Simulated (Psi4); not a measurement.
# C2H2BN (SMILES B[C]C#N): UB2PLYP/def2-SVPD (density fitting for correlation), part 2 of 2

Psi4 1.11. The steps go on from the part before.

**3. The distorted shape**

File c2h2bn.xyz:

```xyz
6
C2H2BN
B     -0.238852     0.793751     0.663674
C      0.484558    -0.460789     0.895804
C      1.123078    -1.569569     1.107834
N      1.705298    -2.585939     1.301094
H     -0.992760     1.252310    -1.252840
H     -0.405922     1.551191     1.543454
```

File job.py:

```python
import psi4

psi4.set_memory('1600 MB')
psi4.set_num_threads(1)
psi4.core.set_output_file('run.log', False)

with open('c2h2bn.xyz') as f:
    atoms = ''.join(f.readlines()[2:])
m = psi4.geometry('0 3\n' + atoms + 'symmetry c1')

psi4.set_options({
    'basis': 'def2-SVPD',
    'reference': 'uks',
    'puream': True,
    'e_convergence': 1e-09,
    'd_convergence': 1e-08,
    'scf_type': 'pk',
    'dft_radial_points': 99,
    'dft_spherical_points': 590,
    'num_frozen_docc': 4,
    'maxiter': 200,
})

e, wfn = psi4.energy("B2PLYP", return_wfn=True)
print(f'B2PLYP energy: {e:.10f} Eh')
```

Run with:

```
$ python job.py
```

run.log:

```text
=> Loading Basis Set <=

    Name: DEF2-SVPD
    Role: ORBITAL
    Keyword: BASIS

         ---------------------------------------------------------
                                   SCF
                              UKS Reference
                        1 Threads,   1525 MiB Core
         ---------------------------------------------------------

  ==> Geometry <==

    Molecular point group: c1
    Full point group: C1

    Geometry (in Angstrom), charge = 0, multiplicity = 3:

       Center              X                  Y                   Z               Mass
    ------------   -----------------  -----------------  -----------------  -----------------
         B           -1.005721212784     1.754229115890    -0.313484042672    11.009305360000
         C           -0.282311212784     0.499689115890    -0.081354042672    12.000000000000
         C            0.356208787216    -0.609090884110     0.130675957328    12.000000000000
         N            0.938428787216    -1.625460884110     0.323935957328    14.003074004430
         H           -1.759629212784     2.212788115890    -2.229998042672     1.007825032230
         H           -1.172791212784     2.511669115890     0.566295957328     1.007825032230

  Running in c1 symmetry.

  Rotational constants: A =      3.94481  B =      0.13598  C =      0.13145 [cm^-1]
  Rotational constants: A = 118262.37472  B =   4076.67889  C =   3940.83897 [MHz]
  Nuclear repulsion =   72.854732538784305

  Charge       = 0
  Multiplicity = 3
  Electrons    = 26
  Nalpha       = 14
  Nbeta        = 12

  ==> Algorithm <==

  SCF Algorithm Type is PK.
  DIIS enabled.
  MOM disabled.
  Fractional occupation disabled.
  Guess Type is SAD.
  Energy threshold   = 1.00e-09
  Density threshold  = 1.00e-08
  Integral threshold = 1.00e-12

  ==> Primary Basis <==

  Basis Set: DEF2-SVPD
    Blend: DEF2-SVPD
    Number of shells: 40
    Number of basis functions: 96
    Number of Cartesian functions: 104
    Spherical Harmonics?: true
    Max angular momentum: 2

  ==> DFT Potential <==

   => LibXC <=

    Version 7.1.2

   => Composite Functional: B2PLYP <=

    B2PLYP Double Hybrid Exchange-Correlation Functional

    Deriv               =              1
    GGA                 =           TRUE
    Meta                =          FALSE

    Exchange Hybrid     =           TRUE
    MP2 Hybrid          =           TRUE

   => Exchange Functionals <=

    0.4700     XC_GGA_X_B88

   => Exact (HF) Exchange <=

    0.5300               HF

   => Correlation Functionals <=

    0.7300     XC_GGA_C_LYP

   => MP2 Correlation <=

    0.2700       MP2

   => LibXC Density Thresholds  <==

    XC_GGA_C_LYP:  1.00E-14
    XC_GGA_X_B88:  1.00E-15

   => Molecular Quadrature <=

    Radial Scheme          =       TREUTLER
    Pruning Scheme         =           NONE
    Nuclear Scheme         =       TREUTLER

    Blocking Scheme        =         OCTREE
    BS radius alpha        =              1
    Pruning alpha          =              1
    Radial Points          =             99
    Spherical Points       =            590
    Total Points           =         339516
    Total Blocks           =           2500
    Max Points             =            256
    Max Functions          =             95
    Weights Tolerance      =       1.00E-15

  ==> Integral Setup <==

  Using in-core PK algorithm.
   Calculation information:
      Number of atoms:                   6
      Number of AO shells:              40
      Number of primitives:             68
      Number of atomic orbitals:       104
      Number of basis functions:        96

      Integral cutoff                 1.00e-12
      Number of threads:                 1

  Performing in-core PK
  Using 21682992 doubles for integral storage.
  We computed 317939 shell quartets total.
  Whereas there are 336610 unique shell quartets.

  ==> DiskJK: Disk-Based J/K Matrices <==

    J tasked:                  Yes
    K tasked:                  Yes
    wK tasked:                  No
    Memory [MiB]:              648
    Schwarz Cutoff:          1E-12

  Cached 50.0% of DFT collocation blocks in 0.404 [GiB].

  Minimum eigenvalue in the overlap matrix is 4.9968910771E-05.
  Reciprocal condition number of the overlap matrix is 6.9455743518E-06.
    Using symmetric orthogonalization.

  ==> Pre-Iterations <==

  SCF Guess: Superposition of Atomic Densities via on-the-fly atomic UHF (no occupation information).

   -------------------------
    Irrep   Nso     Nmo
   -------------------------
     A         96      96
   -------------------------
    Total      96      96
   -------------------------

  ==> Iterations <==

                        Total Energy        Delta E     RMS |[F,P]|

   @UKS iter SAD:  -155.28181662050852   -1.55282e+02   0.00000e+00
   @UKS iter   1:  -156.14264786076430   -8.60831e-01   4.74526e-03 DIIS/ADIIS
   @UKS iter   2:  -155.98524172798383    1.57406e-01   6.82198e-03 DIIS/ADIIS
   @UKS iter   3:  -156.31665897921971   -3.31417e-01   1.12918e-03 DIIS/ADIIS
   @UKS iter   4:  -156.32691860349772   -1.02596e-02   1.03779e-03 DIIS/ADIIS
   @UKS iter   5:  -156.33635171650769   -9.43311e-03   4.50736e-04 DIIS/ADIIS
   @UKS iter   6:  -156.34063196642236   -4.28025e-03   2.73813e-04 DIIS/ADIIS
   @UKS iter   7:  -156.34343413838917   -2.80217e-03   1.19458e-04 DIIS/ADIIS
   @UKS iter   8:  -156.34373490429218   -3.00766e-04   5.79152e-05 DIIS
   @UKS iter   9:  -156.34381600621188   -8.11019e-05   2.89349e-05 DIIS
   @UKS iter  10:  -156.34385279815686   -3.67919e-05   8.70407e-06 DIIS
   @UKS iter  11:  -156.34385567766336   -2.87951e-06   2.83126e-06 DIIS
   @UKS iter  12:  -156.34385590416645   -2.26503e-07   1.45733e-06 DIIS
   @UKS iter  13:  -156.34385598347808   -7.93116e-08   6.26206e-07 DIIS
   @UKS iter  14:  -156.34385600329870   -1.98206e-08   2.96042e-07 DIIS
   @UKS iter  15:  -156.34385600769826   -4.39957e-09   8.96400e-08 DIIS
   @UKS iter  16:  -156.34385600808164   -3.83380e-10   3.27121e-08 DIIS
   @UKS iter  17:  -156.34385600811032   -2.86775e-11   2.72285e-08 DIIS
   @UKS iter  18:  -156.34385600811623   -5.91172e-12   7.69067e-09 DIIS
  Energy and wave function converged.

  ==> Post-Iterations <==

   Electrons on quadrature grid:
      Nalpha   =   14.0000000321 ; deviation = 3.214e-08
      Nbeta    =   11.9999999706 ; deviation = -2.937e-08
      Ntotal   =   26.0000000028 ; deviation = 2.769e-09

   @Spin Contamination Metric:   3.163978291E-01
   @S^2 Expected:                2.000000000E+00
   @S^2 Observed:                2.316397829E+00
   @S   Expected:                1.000000000E+00
   @S   Observed:                1.000000000E+00

    Orbital Energies [Eh]
    ---------------------

    Alpha Occupied:

       1A    -14.917694     2A    -10.713211     3A    -10.702294
       4A     -7.205515     5A     -1.089492     6A     -0.912212
       7A     -0.686434     8A     -0.523369     9A     -0.508812
      10A     -0.503946    11A     -0.493433    12A     -0.393830
      13A     -0.373027    14A     -0.332307

    Alpha Virtual:

      15A     -0.027803    16A     -0.003809    17A      0.040638
      18A      0.078737    19A      0.115498    20A      0.125501
      21A      0.142468    22A      0.143532    23A      0.160608
      24A      0.169435    25A      0.173833    26A      0.198459
      27A      0.206647    28A      0.246716    29A      0.266661
      30A      0.273361    31A      0.275008    32A      0.282849
      33A      0.298757    34A      0.308247    35A      0.311500
      36A      0.337882    37A      0.353876    38A      0.355155
      39A      0.364546    40A      0.377931    41A      0.397937
      42A      0.437220    43A      0.442826    44A      0.482408
      45A      0.499314    46A      0.529280    47A      0.537612
      48A      0.561034    49A      0.584024    50A      0.629842
      51A      0.637873    52A      0.653627    53A      0.672656
      54A      0.696385    55A      0.756053    56A      0.786424
      57A      0.813252    58A      0.906589    59A      0.954731
      60A      1.036380    61A      1.052819    62A      1.087811
      63A      1.096025    64A      1.138339    65A      1.213309
      66A      1.226326    67A      1.260503    68A      1.272784
      69A      1.278912    70A      1.308197    71A      1.343394
      72A      1.456485    73A      1.552681    74A      1.599130
      75A      1.696716    76A      1.717545    77A      1.726779
      78A      1.765329    79A      1.766114    80A      1.797490
      81A      1.824646    82A      1.850043    83A      1.955443
      84A      2.000681    85A      2.046986    86A      2.096490
      87A      2.371531    88A      2.430723    89A      2.503056
      90A      2.506220    91A      2.735070    92A      2.754718
      93A      3.219465    94A      3.249671    95A      3.330517
      96A      3.892509

    Beta Occupied:

       1A    -14.892973     2A    -10.714423     3A    -10.689748
       4A     -7.212660     5A     -1.046292     6A     -0.850179
       7A     -0.672480     8A     -0.504308     9A     -0.470606
      10A     -0.447366    11A     -0.443478    12A     -0.332753

    Beta Virtual:

      13A     -0.128637    14A     -0.081179    15A      0.008978
      16A      0.011065    17A      0.048667    18A      0.082753
      19A      0.121559    20A      0.131696    21A      0.146073
      22A      0.156184    23A      0.159055    24A      0.200205
      25A      0.205065    26A      0.210043    27A      0.217123
      28A      0.262328    29A      0.275587    30A      0.278460
      31A      0.286506    32A      0.290461    33A      0.309747
      34A      0.315873    35A      0.324248    36A      0.352017
      37A      0.360025    38A      0.363396    39A      0.374439
      40A      0.381601    41A      0.401786    42A      0.450644
      43A      0.459151    44A      0.485022    45A      0.495089
      46A      0.536757    47A      0.540583    48A      0.568234
      49A      0.585571    50A      0.641161    51A      0.648101
      52A      0.664426    53A      0.670141    54A      0.697217
      55A      0.765706    56A      0.818783    57A      0.840828
      58A      0.950321    59A      0.983342    60A      1.035708
      61A      1.055281    62A      1.095880    63A      1.109705
      64A      1.154550    65A      1.213841    66A      1.220089
      67A      1.258180    68A      1.277819    69A      1.292450
      70A      1.354320    71A      1.384262    72A      1.460689
      73A      1.567750    74A      1.617282    75A      1.715647
      76A      1.736537    77A      1.764509    78A      1.777289
      79A      1.806579    80A      1.846536    81A      1.851571
      82A      1.884423    83A      1.968567    84A      2.047831
      85A      2.089176    86A      2.107753    87A      2.409847
      88A      2.459092    89A      2.576727    90A      2.579614
      91A      2.752653    92A      2.758153    93A      3.242642
      94A      3.270675    95A      3.354121    96A      3.899097

    Final Occupation by Irrep:
              A
    DOCC [    12 ]
    SOCC [     2 ]
    NA   [    14 ]
    NB   [    12 ]

  @UKS Final Energy:  -156.34385600811623

   => Energetics <=

    Nuclear Repulsion Energy =             72.8547325387843046
    One-Electron Energy =                -353.0793378274665884
    Two-Electron Energy =                 134.5450710874652032
    DFT Exchange-Correlation Energy =     -10.6643218068991850
    Empirical Dispersion Energy =           0.0000000000000000
    VV10 Nonlocal Energy =                  0.0000000000000000
    Total Energy =                       -156.3438560081162336

  UHF NO Occupations:
  HONO-2 :   12  A 1.8913797
  HONO-1 :   13  A 1.0000000
  HONO-0 :   14  A 1.0000000
  LUNO+0 :   15  A 0.1086203
  LUNO+1 :   16  A 0.0298126
  LUNO+2 :   17  A 0.0220892
  LUNO+3 :   18  A 0.0024870

Computation Completed

Properties will be evaluated at   0.000000,   0.000000,   0.000000 [a0]

Properties computed using the SCF density matrix

 Multipole Moments:

 ------------------------------------------------------------------------------------
     Multipole            Electronic (a.u.)      Nuclear  (a.u.)        Total (a.u.)
 ------------------------------------------------------------------------------------

 L = 1.  Multiply by 2.5417464519 to convert [e a0] to [Debye]
 Dipole X            :          1.4561811           -1.7926689           -0.3364878
 Dipole Y            :         -2.0355185            2.7608256            0.7253071
 Dipole Z            :          1.4205209           -1.2616551            0.1588658
 Magnitude           :                                                    0.8151888

 ------------------------------------------------------------------------------------

	total time  =         45 seconds =       0.75 minutes

   => Loading Basis Set <=

    Name: (DEF2-SVPD AUX)
    Role: RIFIT
    Keyword: DF_BASIS_MP2

	 --------------------------------------------------------
	                          DF-MP2
	      2nd-Order Density-Fitted Moller-Plesset Theory
	              UMP2 Wavefunction,   1 Threads

	 --------------------------------------------------------

	 --------------------------------------------------------
	                 NBF =    96, NAUX =   302
	 --------------------------------------------------------
	   CLASS    FOCC     OCC    AOCC    AVIR     VIR    FVIR
	   ALPHA       4      14      10      82      82       0
	    BETA       4      12       8      84      84       0
	 --------------------------------------------------------

	-----------------------------------------------------------
	 ==================> DF-MP2 Energies <====================
	-----------------------------------------------------------
	 Reference Energy          =    -156.3438560081162336 [Eh]
	 Singles Energy            =      -0.0000000000000000 [Eh]
	 Same-Spin Energy          =      -0.1484667103905357 [Eh]
	 Opposite-Spin Energy      =      -0.4122285041737639 [Eh]
	 Correlation Energy        =      -0.5606952145642996 [Eh]
	 Total Energy              =    -156.9045512226805386 [Eh]
	-----------------------------------------------------------
	 ================> DF-SCS-MP2 Energies <==================
	-----------------------------------------------------------
	 SCS Same-Spin Scale       =       0.3333333333333333 [-]
	 SCS Opposite-Spin Scale   =       1.2000000000000000 [-]
	 SCS Same-Spin Energy      =      -0.0494889034635119 [Eh]
	 SCS Opposite-Spin Energy  =      -0.4946742050085167 [Eh]
	 SCS Correlation Energy    =      -0.5441631084720285 [Eh]
	 SCS Total Energy          =    -156.8880191165882536 [Eh]
	-----------------------------------------------------------

    B2PLYP Energy Summary
    ---------------------
    DFT Reference Energy                  =  -156.3438560081162336
    Scaled MP2 Correlation                =    -0.1513877079323609
    @Final double-hybrid DFT total energy =  -156.4952437160486056

	total time  =          0 seconds =       0.00 minutes
```

Standard output:

```text
B2PLYP energy: -156.4952437160 Eh
```

It took 47 s on 1 thread of Intel Xeon Platinum 8375C at 2.90GHz (Ice Lake), shared host; peak memory 0.8 GiB.

**4. Outcome**

This closing draws on all 2 parts.

At UB2PLYP/def2-SVPD (density fitting for correlation), 4 core orbitals frozen:

| quantity | value |
| --- | --- |
| first shape: total energy | -156.59708 Eh |
| first shape: HOMO energy (SCF part's orbitals) (highest over α and β) | -8.82 eV |
| first shape: LUMO energy (SCF part's orbitals) (lowest over α and β) | -3.21 eV |
| first shape: ⟨S²⟩ | 2.122 |
| distorted shape: total energy | -156.49524 Eh |
| distorted shape: HOMO energy (SCF part's orbitals) (highest over α and β) | -9.04 eV |
| distorted shape: LUMO energy (SCF part's orbitals) (lowest over α and β) | -3.50 eV |
| distorted shape: ⟨S²⟩ | 2.316 |
| energy change with the B1–H5 bond stretched from 1.172 to 2.110 Å | 2.771 eV |

What this shows: With the B1–H5 bond stretched from 1.172 to 2.110 Å the energy rises by 2.77 eV (64 kcal/mol). The first shape isn't relaxed at this level, so the change isn't measured from a minimum. ⟨S²⟩ (first shape) is 2.12 where a pure triplet has 2.00: the reference is spin-contaminated. ⟨S²⟩ (distorted shape) is 2.32 where a pure triplet has 2.00: the reference is spin-contaminated.
